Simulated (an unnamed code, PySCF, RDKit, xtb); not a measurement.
# Isomers of MoS2F2, a sample narrowed down, part 2 of 2

Which of a sample of isomers of MoS2F2 is the most stable in the gas at 298.15 K, and what are its properties? The sample is small against all isomers, and the most stable one of this formula need not be in it. One structure proposed beforehand is put among the starts (marked given), to see whether the search confirms or beats it.

xtb, the unnamed code and PySCF; isolated molecules. Earlier steps stand in the parts before.

### Step 13. Density, orbitals and dipole (PBE0/def2-TZVPD)

File input.yaml:

```yaml
crystal:
  periodic: [false, false, false]
  atoms:
    - {symbol: F, position_ang: [-2.818934, -0.268709, 1.737622]}
    - {symbol: F, position_ang: [-1.201899, 0.593634, -0.723738]}
    - {symbol: Mo, position_ang: [-1.890828, 1.069097, 0.903150]}
    - {symbol: S, position_ang: [-0.323192, 1.678701, 2.146608]}
    - {symbol: S, position_ang: [-3.161173, 2.710481, 0.643641]}
basis:
  gaussian:
    orbitals: def2-TZVPD
output:
  forces: true
  orbitals: {seedname: orbitals}
hamiltonian:
  xc: pbe0
```

Command:

```
dft run input.yaml --threads 2 --pin off --max-ram 5220MiB --events-out events.jsonl --progress --plain --runs-dir runs
```

The log of the run (excerpt; [...] marks lines left out):

```text
Warning: RAYON_NUM_THREADS=2 ignored (pool sized by the plan → 2); use --threads N
Functional definition: PBE0
  name "PBE0"
[...]
1402 factors; their error is unknown
[...]
mean field -28955.68933808 eV, -1064.1019563032 hartree, gradient 2.8e-5 eV, S^2 0.000000; 0 other end points of the search recorded, 0 dependent functions left out
[...]
reference -28955.68939071 eV, -1064.1019582373 hartree; 32, 32 occupied and 180, 180 virtual orbitals, 1402 factors
Total energy: -28955.68939071 eV, -1064.1019582373 hartree
Atom 0 at    -2.818934    -0.268709     1.737622 Å, force    -0.021645    -0.049629     0.005947 eV/Å
Atom 1 at    -1.201899     0.593634    -0.723738 Å, force     0.010100    -0.032699    -0.042375 eV/Å
Atom 2 at    -1.890828     1.069097     0.903150 Å, force     0.032303     0.236212     0.103979 eV/Å
Atom 3 at    -0.323192     1.678701     2.146608 Å, force    -0.103517    -0.043034    -0.083084 eV/Å
Atom 4 at    -3.161173     2.710481     0.643641 Å, force     0.082759    -0.110850     0.015533 eV/Å
Dipole moment:     0.003302     0.025268     0.011022 e Å
```

Wall time 8.7 s (2 threads of Arm Neoverse V2, shared host); peak memory 0.63 GiB.

### Step 14. Frequencies after a tight-binding relaxation (GFN2-xTB)

File start.xyz:

```xyz
5
c242b
F     -2.818934    -0.268709     1.737622
F     -1.201899     0.593634    -0.723738
Mo    -1.890828     1.069097     0.903150
S     -0.323192     1.678701     2.146608
S     -3.161173     2.710481     0.643641
```

Command:

```
xtb start.xyz --gfn 2 --ohess tight
```

The log of the run (excerpt; [...] marks lines left out):

```text
* xtb version 6.7.1
[...]
          :  # basis functions                  38          :
[...]
          :  # electrons                        32          :
[...]
          :  Hamiltonian                  GFN2-xTB          :
[...]
          :  net charge                          0          :
          :  unpaired electrons                  0          :
[...]
   *** convergence criteria satisfied after 15 iterations ***
[...]
   *** GEOMETRY OPTIMIZATION CONVERGED AFTER 9 ITERATIONS ***
[...]
   *** convergence criteria satisfied after 3 iterations ***
[...]
         ::                     SUMMARY                     ::
         :::::::::::::::::::::::::::::::::::::::::::::::::::::
         :: total energy             -18.194635102791 Eh    ::
         :: gradient norm              0.000037942623 Eh/a0 ::
         :: HOMO-LUMO gap              1.741193058411 eV    ::
         ::.................................................::
         :: SCC energy               -18.244553832695 Eh    ::
         :: -> isotropic ES            0.070924201864 Eh    ::
         :: -> anisotropic ES         -0.002362274205 Eh    ::
         :: -> anisotropic XC          0.006976685309 Eh    ::
         :: -> dispersion             -0.005101266267 Eh    ::
         :: repulsion energy           0.049918729904 Eh    ::
         :: add. restraining           0.000000000000 Eh    ::
         :: total charge              -0.000000000000 e     ::
         :::::::::::::::::::::::::::::::::::::::::::::::::::::
[...]
        16        2.0000           -0.4278431             -11.6422 (HOMO)
        17                         -0.3638554              -9.9010 (LUMO)
[...]
     #   Z          covCN         q      C6AA      α(0)
     1   9          0.736    -0.250    11.774     4.052
     2   9          0.736    -0.250    11.774     4.052
     3  42          3.311     0.849   351.270    45.093
     4  16          0.923    -0.174   146.437    20.468
     5  16          0.923    -0.174   146.439    20.468
[...]
          | TOTAL ENERGY              -18.194635102791 Eh   |
          | TOTAL ENTHALPY            -18.180317544377 Eh   |
          | TOTAL FREE ENERGY         -18.220031662832 Eh   |
          | GRADIENT NORM               0.000037971395 Eh/α |
[...]
```

### Step 15. Electronic excitations (TD-CAM-B3LYP/def2-SVPD)

An in-house driver calls PySCF's response routines at TD-CAM-B3LYP/def2-SVPD; it has no typed input.

The log of the run:

```text
coarse grid: 31408 points
cycle   1  E = -1063.8406349933  dE = -7.722e+00  |g| = 8.677e-01  |ddm| = 3.707e+00
cycle   2  E = -1063.4356780479  dE =  4.050e-01  |g| = 1.767e+00  |ddm| = 1.804e+00
cycle   3  E = -1063.9418315141  dE = -5.062e-01  |g| = 3.465e-01  |ddm| = 1.328e+00
cycle   4  E = -1063.9653967455  dE = -2.357e-02  |g| = 1.619e-01  |ddm| = 4.737e-01
cycle   5  E = -1063.9716568618  dE = -6.260e-03  |g| = 3.415e-02  |ddm| = 1.769e-01
cycle   6  E = -1063.9719118627  dE = -2.550e-04  |g| = 5.884e-03  |ddm| = 4.244e-02
cycle   7  E = -1063.9719206849  dE = -8.822e-06  |g| = 1.767e-03  |ddm| = 9.569e-03
final grid: 61104 points
cycle   8  E = -1063.9719575947  dE =  3.013e-06  |g| = 4.254e-03  |ddm| = 6.391e-03
cycle   9  E = -1063.9719225719  dE =  3.502e-05  |g| = 1.282e-02  |ddm| = 1.517e-02
cycle  10  E = -1063.9719620762  dE = -3.950e-05  |g| = 1.939e-04  |ddm| = 1.149e-02
cycle  11  E = -1063.9719620950  dE = -1.876e-08  |g| = 9.636e-05  |ddm| = 3.688e-04
cycle  12  E = -1063.9719621028  dE = -7.770e-09  |g| = 7.506e-05  |ddm| = 2.800e-04
cycle  13  E = -1063.9719621050  dE = -2.194e-09  |g| = 1.875e-05  |ddm| = 1.478e-04
cycle  14  E = -1063.9719621051  dE = -1.348e-10  |g| = 5.435e-06  |ddm| = 3.564e-05
converged SCF energy = -1063.9719621051

Static polarisability (au): isotropic 81.331, principal 59.616 71.678 112.698

Singlet excitations
state   eV       nm        f      main configurations
  1   2.5045    495.0   0.00053   H->L+1 0.97
  2   2.8094    441.3   0.01425   H->L 0.86, H-1->L+1 0.11
  3   3.4382    360.6   0.00289   H-1->L 0.97
  4   3.5513    349.1   0.00000   H-2->L 0.90
  5   3.9020    317.7   0.00700   H->L+4 0.48, H-1->L+1 0.48
  6   3.9046    317.5   0.00000   H->L+2 0.82
  7   4.0394    306.9   0.00007   H->L+3 0.46, H-2->L+1 0.39, H-3->L 0.12
  8   4.2936    288.8   0.00539   H->L+3 0.46, H-3->L 0.37, H-2->L+1 0.14

Triplet excitations (Tamm-Dancoff, eV): 2.0790 2.2530 2.8922
```

The roots found:

```csv
excited state,energy (eV),strength
1,2.505,0.0005
2,2.809,0.0143
3,3.438,0.0029
4,3.551,0.0000
5,3.902,0.0070
6,3.905,0.0000
7,4.039,0.0001
8,4.294,0.0054
```

### Step 16. The cation at the same geometry (PBE0/def2-TZVPD)

Edit input.yaml of step 13 so:

```diff
@@ -1 +1,3 @@
+basis:
+  gaussian: {orbitals: def2-TZVPD}
 crystal:
@@ -8,9 +10,4 @@
     - {symbol: S, position_ang: [-3.161173, 2.710481, 0.643641]}
-basis:
-  gaussian:
-    orbitals: def2-TZVPD
-output:
-  forces: true
-  orbitals: {seedname: orbitals}
-hamiltonian:
-  xc: pbe0
+total_charge: 1
+magnetization: {spin_polarized: true, initial_magnetization: 1}
+hamiltonian: {xc: pbe0}
```

Command:

```
dft run input.yaml --threads 2 --pin off --max-ram 5220MiB --events-out events.jsonl --progress --plain --runs-dir runs
```

The log of the run:

```text
Warning: RAYON_NUM_THREADS=2 ignored (pool sized by the plan → 2); use --threads N
[... 2 set-up lines as earlier in the session ...]
  parameter a = 0.25
  parameter kappa = 0.804
  parameter beta = 0.06672455060314922
  exchange = (1 - a)*pbe_x(kappa = kappa, mu = beta*pi^2/3) + a*exact_x
  correlation = pbe_c(beta = beta)
1402 factors; their error is unknown
mean field evaluation 1: about -28932.3690 eV, gradient 6.2e1 eV
mean field evaluation 2: about -28772.6477 eV, gradient 2.0e2 eV
mean field evaluation 4: about -28931.4277 eV, gradient 6.1e1 eV
mean field evaluation 8: about -28945.7606 eV, gradient 2.2e-1 eV
mean field evaluation 16: about -28945.8956 eV, gradient 9.2e-3 eV
mean field evaluation 32: about -28945.1909 eV, gradient 3.9e0 eV
mean field -28945.89558719 eV, -1063.7420425964 hartree, gradient 3.7e-5 eV, S^2 0.827533; 1 other end points of the search recorded, 0 dependent functions left out
reference -28945.89563265 eV, -1063.7420442671 hartree; 32, 31 occupied and 180, 181 virtual orbitals, 1402 factors
Total energy: -28945.89563265 eV, -1063.7420442671 hartree
```

Run time: 16 s. Hardware: 2 threads of Arm Neoverse V2, shared host; peak memory 0.8 GiB.

Difference from the parent: 9.79 eV.

### Step 17. The anion at the same geometry (PBE0/def2-TZVPD)

File input.yaml:

```yaml
crystal:
  periodic: [false, false, false]
  atoms:
    - {symbol: F, position_ang: [-2.818934, -0.268709, 1.737622]}
    - {symbol: F, position_ang: [-1.201899, 0.593634, -0.723738]}
    - {symbol: Mo, position_ang: [-1.890828, 1.069097, 0.903150]}
    - {symbol: S, position_ang: [-0.323192, 1.678701, 2.146608]}
    - {symbol: S, position_ang: [-3.161173, 2.710481, 0.643641]}
basis:
  gaussian:
    orbitals: def2-TZVPD
magnetization:
  spin_polarized: true
  initial_magnetization: 1
scf:
  lower_state_search: off
hamiltonian:
  xc: pbe0
total_charge: -1
```

Command:

```
dft run input.yaml --threads 2 --pin off --max-ram 5220MiB --events-out events.jsonl --progress --plain --runs-dir runs
```

The log of the run (excerpt; [...] marks lines left out):

```text
Warning: RAYON_NUM_THREADS=2 ignored (pool sized by the plan → 2); use --threads N
[... 2 set-up lines as earlier in the session ...]
[...]
1402 factors; their error is unknown
[...]
mean field -28957.77750943 eV, -1064.1786951849 hartree, gradient 7.6e-6 eV, S^2 0.759207; 0 other end points of the search recorded, 0 dependent functions left out
reference -28957.77755829 eV, -1064.1786969806 hartree; 33, 32 occupied and 179, 180 virtual orbitals, 1402 factors
Total energy: -28957.77755829 eV, -1064.1786969806 hartree
Checks for a lower state left out: stability, starts, cluster_reference, orbital_swaps, neighbouring_geometries, increment
```

Wall time 8.4 s (2 threads of Arm Neoverse V2, shared host); peak memory 0.7 GiB.

Parent less the species with the added electron: 2.09 eV.

### Step 18. The triplet at the same geometry (PBE0/def2-TZVPD)

Edit input.yaml of step 17 so:

```diff
@@ -13,7 +13,4 @@
   spin_polarized: true
-  initial_magnetization: 1
-scf:
-  lower_state_search: off
+  initial_magnetization: 2
 hamiltonian:
-  xc: pbe0
-total_charge: -1
+  xc: {name: PBE0}
```

Command:

```
dft run input.yaml --threads 2 --pin off --max-ram 5220MiB --events-out events.jsonl --progress --plain --runs-dir runs
```

The log of the run (excerpt; [...] marks lines left out):

```text
Warning: RAYON_NUM_THREADS=2 ignored (pool sized by the plan → 2); use --threads N
[... 7 set-up lines as earlier in the session ...]
1402 factors; their error is unknown
mean field evaluation 1: about -28950.2020 eV, gradient 3.3e1 eV
mean field evaluation 2: about -28937.0757 eV, gradient 7.3e1 eV
mean field evaluation 4: about -28953.6243 eV, gradient 2.8e0 eV
mean field evaluation 8: about -28953.6617 eV, gradient 1.7e-1 eV
mean field evaluation 16: about -28953.7942 eV, gradient 6.5e-4 eV
mean field evaluation 32: about -28953.7227 eV, gradient 4.0e-1 eV
mean field -28953.79422680 eV, -1064.0323122482 hartree, gradient 4.5e-6 eV, S^2 2.018368; 5 other end points of the search recorded, 0 dependent functions left out
reference -28953.79428165 eV, -1064.0323142641 hartree; 33, 31 occupied and 179, 181 virtual orbitals, 1402 factors
Total energy: -28953.79428165 eV, -1064.0323142641 hartree
```

Run time: 34 s. Hardware: 2 threads of Arm Neoverse V2, shared host; peak memory 1.1 GiB.

It lies 1.90 eV above the singlet.

### Step 19. Outcome

What follows sums up all 2 parts.

```
                                                   quantity                                                                  value
                                     lowest structure found                                   [F][Mo]([F])(=[S])=[S], singlet, C2v
                                              next finalist             [F][Mo]([F])(=[S])=[S], triplet, 38.6 kcal/mol higher in G
                  share at equilibrium, among the finalists                                                                100.0 %
                                                     funnel  8 starts, 4 minima at GFN2-xTB, 5 screening runs, 3 relaxed, 2 ranked
harmonic wavenumbers, lowest and highest (PBE0-D4/def2-SVP)                                                       178 and 739 cm⁻¹
                        rotational constants, same geometry                                          0.0778, 0.06201, 0.05445 cm⁻¹
                            dipole moment (PBE0/def2-TZVPD)                                                                 0.13 D
                              HOMO energy (PBE0/def2-TZVPD)                                                               -7.89 eV
                              LUMO energy (PBE0/def2-TZVPD)                                                               -3.79 eV
                            HOMO–LUMO gap (PBE0/def2-TZVPD)                                                                4.09 eV
                 lowest excitation (TD-CAM-B3LYP/def2-SVPD)                                                    2.50 eV (f = 0.001)
        lowest triplet excitation, same level, Tamm-Dancoff                                                                2.08 eV
                                 vertical ionisation energy                                                                9.79 eV
                                 vertical electron affinity                                                                2.09 eV
                              vertical triplet less singlet                                                               +1.90 eV
```

**Reading.** `[F][Mo]([F])(=[S])=[S]` comes out lowest. Among the finalists first place is clear (38.6 kcal/mol); structures outside the list aren't covered. HF/STO-3G, r2SCAN-D4/def2-SVP, PBE0-D4/def2-SVP and MP2/def2-SVP already put its bonding pattern lowest among the structures in one piece; HF/def2-SVP favours the triplet [F][Mo]([F])(=[S])=[S]. A large T1 diagnostic among the finalists warns that one reference determinant may not suffice. It concerns: the winner; the finalist [F][Mo]([F])(=[S])=[S] (triplet). Spin-orbit coupling, which matters for elements this heavy, is left out. The structure proposed beforehand is the winner. The search is not exhaustive (a finite list of starts, one conformer a finalist), so a lower isomer can't be ruled out. Only 1 drawn pattern was tried, so whole families of isomers are missing, and the result ranks this sample alone.
